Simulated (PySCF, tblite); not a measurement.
**C3H9GaN2S: geometry, infrared bands and NMR shifts**

Wanted: the infrared bands and NMR shifts of C3H9GaN2S (`N#CCS[CH2][GaH2-][NH3+]`), by calculation.

The runs use tblite 0.8.0 and PySCF 2.14.0, with density-fitted response routines of our own; the level of theory stands in each step. All values are computed, except where a source is named. Atoms are numbered from 0 throughout.

### Step 1. Starting geometry

16 atoms, charge 0, multiplicity 1; geometry from: force field or distance geometry start.

Bonds of the start (Å): N0–C1 1.17, C1–C2 1.43, C2–S3 1.81, S3–C4 1.81, C4–Ga5 1.99, Ga5–N6 1.89, C2–H7 1.12, C2–H8 1.12, C4–H9 1.12, C4–H10 1.12, Ga5–H11 1.62, Ga5–H12 1.61, N6–H13 1.05, N6–H14 1.06, N6–H15 1.05.

### Step 2. Optimising the geometry with GFN2-xTB

What the job is given:

```
{"job": {"kind": "relax", "xc": "GFN2-xTB", "basis": "xTB"}, "charge": 0, "multiplicity": 1}
N      3.810900     1.522300    -0.311300
C      3.128500     0.585500    -0.144900
C      2.341200    -0.590800     0.076500
S      1.279900    -0.509500     1.534900
C      0.027800     0.776800     1.283600
Ga    -1.248300     0.303500    -0.162200
N     -2.716700    -0.752400     0.371700
H      2.992300    -1.499400     0.124100
H      1.661300    -0.728900    -0.804100
H     -0.453000     0.914000     2.288800
H      0.504900     1.745000     0.970300
H     -0.399500    -0.557700    -1.247000
H     -1.831100     1.663900    -0.784700
H     -3.582700    -0.175400     0.265400
H     -2.840300    -1.566000    -0.291800
H     -2.682700    -1.122000     1.354400
```

The run is started by

```bash
$ OMP_NUM_THREADS=1 python probes_run.py task.json out
```

One launch serves the whole session: the jobs run in the order shown.

The program printed:

```text
step      E/eV     max force
  0    -576.74822    3.220
  1    -576.74464   11.115
  2    -577.14748    1.183
  3    -577.20911    0.944
  4    -577.29552    0.524
  5    -577.32597    0.598
  6    -577.37092    0.544
  7    -577.40322    0.452
  8    -577.42619    0.371
  9    -577.44619    0.311
 10    -577.45919    0.259
 11    -577.46834    0.251
 12    -577.47758    0.188
 13    -577.48394    0.162
 14    -577.48800    0.154
 15    -577.49123    0.169
 16    -577.49398    0.155
 17    -577.49607    0.126
 18    -577.49763    0.121
 19    -577.49908    0.142
 20    -577.50088    0.124
 21    -577.50306    0.131
 22    -577.50551    0.178
 23    -577.50820    0.169
 24    -577.51096    0.132
 25    -577.51342    0.135
 26    -577.51547    0.099
 27    -577.51725    0.112
 28    -577.51905    0.112
 29    -577.52098    0.117
 30    -577.52275    0.116
 31    -577.52430    0.125
 32    -577.52610    0.167
 33    -577.52858    0.172
 34    -577.53150    0.156
 35    -577.53410    0.135
 36    -577.53626    0.139
 37    -577.53882    0.221
 38    -577.54243    0.261
 39    -577.54643    0.213
 40    -577.54965    0.131
 41    -577.55187    0.099
 42    -577.55396    0.106
 43    -577.55674    0.169
 44    -577.55977    0.177
 45    -577.56129    0.236
 46    -577.56295    0.104
 47    -577.56395    0.092
 48    -577.56550    0.088
 49    -577.56629    0.090
 50    -577.56737    0.073
 51    -577.56801    0.069
 52    -577.56875    0.078
 53    -577.56957    0.081
 54    -577.57055    0.075
 55    -577.57146    0.095
 56    -577.57235    0.120
 57    -577.57325    0.121
 58    -577.57413    0.109
 59    -577.57487    0.086
 60    -577.57549    0.063
 61    -577.57608    0.080
 62    -577.57681    0.075
 63    -577.57761    0.074
 64    -577.57840    0.073
 65    -577.57925    0.109
 66    -577.58045    0.137
 67    -577.58203    0.123
 68    -577.58382    0.112
 69    -577.58543    0.119
 70    -577.58680    0.097
 71    -577.58798    0.117
 72    -577.58940    0.090
 73    -577.59094    0.085
 74    -577.59220    0.110
 75    -577.59431    0.178
 76    -577.59825    0.271
 77    -577.59742    0.490
 78    -577.60779    0.144
 79    -577.61170    0.082
 80    -577.61322    0.119
 81    -577.61373    0.060
 82    -577.61477    0.056
 83    -577.61605    0.119
 84    -577.61702    0.132
 85    -577.61767    0.141
 86    -577.61844    0.095
 87    -577.61907    0.069
 88    -577.61975    0.050
 89    -577.62017    0.054
 90    -577.62041    0.043
 91    -577.62056    0.058
 92    -577.62068    0.031
 93    -577.62078    0.028
 94    -577.62088    0.023
 95    -577.62096    0.024
 96    -577.62104    0.031
 97    -577.62112    0.026
 98    -577.62121    0.023
 99    -577.62130    0.020
100    -577.62137    0.020
101    -577.62142    0.020
102    -577.62148    0.015
103    -577.62155    0.020
104    -577.62164    0.032
105    -577.62173    0.019
106    -577.62179    0.021
107    -577.62184    0.024
108    -577.62192    0.023
109    -577.62206    0.037
110    -577.62227    0.027
111    -577.62254    0.045
112    -577.62279    0.043
113    -577.62301    0.040
114    -577.62320    0.033
115    -577.62337    0.028
116    -577.62351    0.028
117    -577.62363    0.036
118    -577.62375    0.028
119    -577.62389    0.037
120    -577.62404    0.028
121    -577.62422    0.032
122    -577.62443    0.052
123    -577.62455    0.050
124    -577.62468    0.032
125    -577.62473    0.018
126    -577.62478    0.018
127    -577.62481    0.018
128    -577.62486    0.018
129    -577.62490    0.025
130    -577.62495    0.027
131    -577.62503    0.023
132    -577.62512    0.030
133    -577.62519    0.028
134    -577.62523    0.016
135    -577.62525    0.010
136    -577.62526    0.007
```

The steps of the relaxation: (not every step is listed) (the energy doesn't fall at every step)

```csv
step,energy from step 0 (eV),largest force (eV/Å)
0,0.0000,3.2195
1,0.0036,11.1149
2,-0.3993,1.1832
3,-0.4609,0.9440
4,-0.5473,0.5243
5,-0.5778,0.5977
6,-0.6227,0.5442
7,-0.6550,0.4524
8,-0.6780,0.3706
20,-0.7527,0.1237
32,-0.7779,0.1675
44,-0.8116,0.1772
56,-0.8241,0.1204
68,-0.8356,0.1116
80,-0.8650,0.1190
92,-0.8725,0.0308
104,-0.8734,0.0322
116,-0.8753,0.0284
128,-0.8766,0.0185
131,-0.8768,0.0225
132,-0.8769,0.0297
133,-0.8770,0.0285
134,-0.8770,0.0163
135,-0.8770,0.0104
136,-0.8770,0.0073
```

Distances of close pairs at the start and the end, largest changes first:

```csv
bond,before (Å),after (Å),change (Å)
Ga5–N6,1.886,2.141,+0.255
Ga5–H11,1.624,1.553,-0.071
Ga5–H12,1.606,1.546,-0.059
C4–Ga5,1.986,2.030,+0.044
N6–H14,1.057,1.019,-0.038
C4–H10,1.124,1.093,-0.031
S3–C4,1.813,1.841,+0.028
C2–H7,1.119,1.091,-0.028
```

The end geometry stands in the next job.

### Step 3. Harmonic vibrations with GFN2-xTB

What the job is given:

```
{"job": {"kind": "ir", "xc": "GFN2-xTB", "basis": "xTB"}, "charge": 0, "multiplicity": 1}
N      3.846268     1.242344     0.574599
C      3.090210     0.417205     0.340007
C      2.099130    -0.587869     0.088638
S      0.833953    -0.532090     1.409704
C      0.021242     1.048131     0.928480
Ga    -1.189641     0.500521    -0.606179
N     -2.410669    -0.847067     0.523496
H      2.545045    -1.582964     0.116326
H      1.601723    -0.408452    -0.872111
H     -0.550013     1.346360     1.816206
H      0.821879     1.783477     0.815383
H     -0.657533    -0.556155    -1.612542
H     -2.266860     1.461943    -1.159524
H     -3.036832    -0.385194     1.182804
H     -2.976175    -1.442722    -0.080155
H     -1.779323    -1.448524     1.058423
```

The program printed:

```text
mode    cm-1     km/mol
  1      37.1     10.03
  2      41.5      0.58
  3      87.3     22.38
  4     111.3      1.69
  5     128.8      0.33
  6     135.6      3.74
  7     163.8     10.40
  8     256.4      0.34
  9     293.5     36.18
 10     299.5      3.30
 11     372.4      1.31
 12     404.7     29.36
 13     422.1     85.59
 14     496.1     10.98
 15     514.1     48.18
 16     530.4    121.79
 17     558.8    118.09
 18     614.8    268.40
 19     684.6      4.39
 20     711.8     24.28
 21     743.9    484.01
 22     839.9      8.53
 23     991.2      4.05
 24    1023.3      8.36
 25    1083.7      1.08
 26    1111.0      2.55
 27    1175.6      4.28
 28    1231.7    286.33
 29    1361.7      8.88
 30    1423.5      3.78
 31    1475.5     29.82
 32    1476.2     33.94
 33    1681.6    188.10
 34    1749.4    643.36
 35    2401.3    183.92
 36    2891.0      0.58
 37    2899.0     26.30
 38    2935.5      9.25
 39    2985.7      0.77
 40    3291.8     16.83
 41    3346.4     32.58
 42    3357.4     19.94
```

The strongest bands and the atoms that carry them (share of the mass-weighted mode):

```csv
cm⁻¹,km/mol,atoms
530,121.8,"H12 32 %, H15 17 %, C4 14 %, H13 10 %"
559,118.1,"H11 26 %, H9 18 %, C4 13 %, H10 12 %"
615,268.4,"H11 40 %, H12 19 %, C4 12 %, H9 11 %"
744,484.0,"H11 59 %, H12 37 %"
1232,286.3,"H15 30 %, H14 27 %, H13 27 %, N6 15 %"
1682,188.1,"H11 82 %, H12 17 %"
1749,643.4,"H12 82 %, H11 16 %"
2401,183.9,"C1 60 %, N0 39 %"
```

### Step 4. Shielding tensors: PBE0/pcSseg-1

Settings changed since step 3:

```diff
@@ -1,2 +1,2 @@
-{"job": {"kind": "ir", "xc": "GFN2-xTB", "basis": "xTB"}, "charge": 0, "multiplicity": 1}
+{"job": {"kind": "nmr", "xc": "PBE0", "basis": "pcSseg-1"}, "charge": 0, "multiplicity": 1}
 N      3.846268     1.242344     0.574599
```

Level: GIAO PBE0/pcSseg-1 NMR shielding, non-relativistic, gas phase.

The program printed:

```text
coarse grid: 61760 points
cycle   1  E = -2551.2491108056  dE =  2.919e-02  |g| = 1.012e+00  |ddm| = 3.701e+00
cycle   2  E = -2551.0773955539  dE =  1.717e-01  |g| = 1.373e+00  |ddm| = 1.375e+00
cycle   3  E = -2551.3272381258  dE = -2.498e-01  |g| = 3.870e-01  |ddm| = 1.035e+00
cycle   4  E = -2551.3578470700  dE = -3.061e-02  |g| = 9.155e-02  |ddm| = 2.774e-01
cycle   5  E = -2551.3591530154  dE = -1.306e-03  |g| = 1.367e-02  |ddm| = 6.829e-02
cycle   6  E = -2551.3591932509  dE = -4.024e-05  |g| = 5.392e-03  |ddm| = 1.783e-02
cycle   7  E = -2551.3591999677  dE = -6.717e-06  |g| = 1.298e-03  |ddm| = 6.013e-03
final grid: 128992 points
cycle   8  E = -2551.3591098287  dE =  2.340e-07  |g| = 1.766e-03  |ddm| = 3.350e-03
cycle   9  E = -2551.3591087695  dE =  1.059e-06  |g| = 2.711e-03  |ddm| = 4.001e-03
cycle  10  E = -2551.3591105786  dE = -1.809e-06  |g| = 3.640e-04  |ddm| = 2.461e-03
cycle  11  E = -2551.3591106061  dE = -2.752e-08  |g| = 7.384e-05  |ddm| = 2.622e-04
cycle  12  E = -2551.3591106073  dE = -1.153e-09  |g| = 1.009e-05  |ddm| = 6.512e-05
cycle  13  E = -2551.3591106073  dE = -2.683e-11  |g| = 3.906e-06  |ddm| = 8.581e-06
converged SCF energy = -2551.3591106073

GIAO shielding tensors (ppm)
atom      isotropic    diamagn.    paramagn.     s11        s22        s33       span
  0 N      -33.233     339.276    -372.509   -207.768   -183.797    291.864    499.632
  1 C       64.910     260.943    -196.033    -57.004    -42.224    293.960    350.964
  2 C      163.289     251.131     -87.842    152.971    157.927    178.969     25.998
  3 S      508.826    1057.792    -548.966    376.118    409.895    740.465    364.347
  4 C      168.950     256.586     -87.636    146.504    173.614    186.733     40.229
  5 Ga    1482.993    2638.260   -1155.267   1421.524   1481.705   1545.751    124.227
  6 N      240.066     317.347     -77.281    224.399    243.743    252.057     27.659
  7 H       28.861      27.703       1.159     22.565     26.941     37.077     14.512
  8 H       28.281      30.320      -2.040     22.395     29.073     33.374     10.979
  9 H       30.454      32.720      -2.267     25.460     27.713     38.189     12.729
 10 H       29.326      33.257      -3.931     23.099     28.622     36.256     13.157
 11 H       27.588      29.942      -2.354     21.627     23.871     37.266     15.640
 12 H       27.203      29.237      -2.035     20.362     22.068     39.179     18.816
 13 H       29.898      29.030       0.868     23.555     25.230     40.911     17.356
 14 H       29.730      28.593       1.137     22.950     24.961     41.279     18.329
 15 H       28.552      30.917      -2.365     19.803     27.834     38.018     18.215
```

Wall time 43 s (1 thread of Arm Neoverse V2, shared host); peak memory 0.81 GiB.

The references, computed at this level on geometries of the same kind, shield at (ppm): 1H TMS 31.72, 13C TMS 186.9, 15N NH3 267.7, 33S CS2 504. Their shielding less the atom's gives the shift. The references are single molecules in the gas phase, so shifts against H2O, NH3, PH3, H3PO4 or CFCl3 are not on the usual liquid scales and can be off by tens of ppm. Atoms listed in one row are averaged.

| atoms | environment | σ (ppm) | δ (ppm) |
| --- | --- | --- | --- |
| C1 | nitrile carbon | 64.9 | 122.0 |
| C2 | sp3 CH2 bonded to S, α to a nitrile | 163.3 | 23.6 |
| C4 | sp3 CH2 bonded to Ga and S | 169.0 | 18.0 |
| H11, H12 | hydrogen on a Ga bonded to C, N | 27.40 | 4.32 |
| H7, H8 | hydrogen on an sp3 CH2 bonded to S, α to a nitrile | 28.57 | 3.15 |
| H13, H14, H15 | hydrogen on a donor nitrogen of a Lewis adduct | 29.39 | 2.32 |
| H9, H10 | hydrogen on an sp3 CH2 bonded to Ga and S | 29.89 | 1.83 |
| N0 | nitrile nitrogen | -33.2 | 301.0 |
| N6 | donor nitrogen of a Lewis adduct | 240.1 | 27.7 |
| S3 | sulfide sulfur | 509 | -5 |
| Ga5 | Ga bonded to C, N, 2 H | 1483 | – |

Charges from the same density, by scheme (e):

```
atoms  Mulliken    IAO  Hirshfeld  ESP fit
   N0     -0.25  -0.24      -0.22    -0.50
   C1      0.08   0.14       0.08     0.54
   C2     -0.30  -0.37      -0.05    -0.66
   S3     -0.05   0.09       0.00    -0.09
   C4     -0.68  -0.63      -0.20    -0.62
  Ga5      0.53   0.39       0.27     0.64
   N6     -0.49  -0.58      -0.17    -0.57
```

Mayer bond orders: N0–C1 3.03, C1–C2 1.00, C2–S3 1.01, S3–C4 0.95, C4–Ga5 0.71, Ga5–N6 0.32.

Orbitals, density, ELF and potential are computed afterwards from the orbital file.

Frontier orbitals at PBE0/pcSseg-1, with the share of their density that lies nearest to each atom:

```csv
orbital,energy (eV),lies on
HOMO,-6.38,S3 59 %; C4 13 %; H12 7 %
LUMO,-0.23,"S3 18 %; H13, H15 about 13 % each; H14 11 %"
```

ELF in a plane through or near 6 of the atoms.

Ten even steps from ' ' (0.00) to '@' (1.00):
```
                                                        
                                                        
                                                        
                    ..::..                              
        ..::..      %%@@##......                        
      --****++::    @@@@@@++--::                        
    ::##%%@@%%==..  %%@@@@++++++..                      
    ==%%@@%%##**==  ==@@%%::++##--..                    
    ==%%@@====%%**--  ..==**%%++....--==--..            
    ::**####%%::==**....::==++::..--%%##++..            
      --==####::##%%++==::::......##%%##++..            
      ..::++**##%%::::**--::..  ..**####@@##--          
          ....::**++====....      ..==@@@@@@##          
              ++@@@@##::            ..##@@@@++          
              %%@@@@##..              ::##++            
              ##@@@@**                                  
              ..==++..                                  
                                                        
                                                        
                                                        
```
The map spans 13.2 Å across and 8.9 Å up, centred on the molecule. Atoms in the plane (x, y in Å): N0 (-4.0, 0.8), C1 (-3.1, 0.0), C2 (-2.0, -0.9), C4 (-0.2, 1.2), H10 (-1.1, 1.7), H14 (3.1, -1.1).

On the surface of density 0.002 e/bohr³ the electrostatic potential runs from -1.92 V near N0 to 2.58 V near H13.

### Step 5. Summary of results

| quantity | value |
| --- | --- |
| strongest single infrared mode (GFN2-xTB) | 1749 cm⁻¹, 643 km/mol |
| zero-point energy (GFN2-xTB) | 69.1 kcal/mol |
| 13C shifts against TMS (PBE0/pcSseg-1) | 122.0, 23.6, 18.0 ppm |
| 1H shifts against TMS (PBE0/pcSseg-1, means over atoms taken as alike) | 4.32, 3.15, 2.32, 1.83 ppm |
| 15N shifts against NH3 (PBE0/pcSseg-1) | 301.0, 27.7 ppm |
| 33S shifts against CS2 (PBE0/pcSseg-1) | -5 ppm |
| shieldings of Ga (PBE0/pcSseg-1) | Ga5 1483.0 ppm |
| surface potential, least and greatest | -1.92 V and 2.58 V |

**Reading.** Relaxing lowered the energy by 0.877 eV in 136 steps; the close pair that moved most is Ga5–N6, from 1.886 to 2.141 Å. No mode is imaginary among the 42: a minimum at this level. The strongest single mode, at 1749 cm⁻¹, moves mainly H12. GFN2-xTB is a fitted tight-binding method: band positions and strengths are rough. Its intensities can rank the bands wrongly. The most deshielded carbon is C1 (nitrile carbon), at 122.0 ppm: typical of a nitrile. At PBE0/pcSseg-1: The widest tensor belongs to N0: span 500 ppm, with a paramagnetic part of -373 ppm. Spin-orbit coupling is left out, which matters for shieldings and couplings at and beside the heavy atoms.
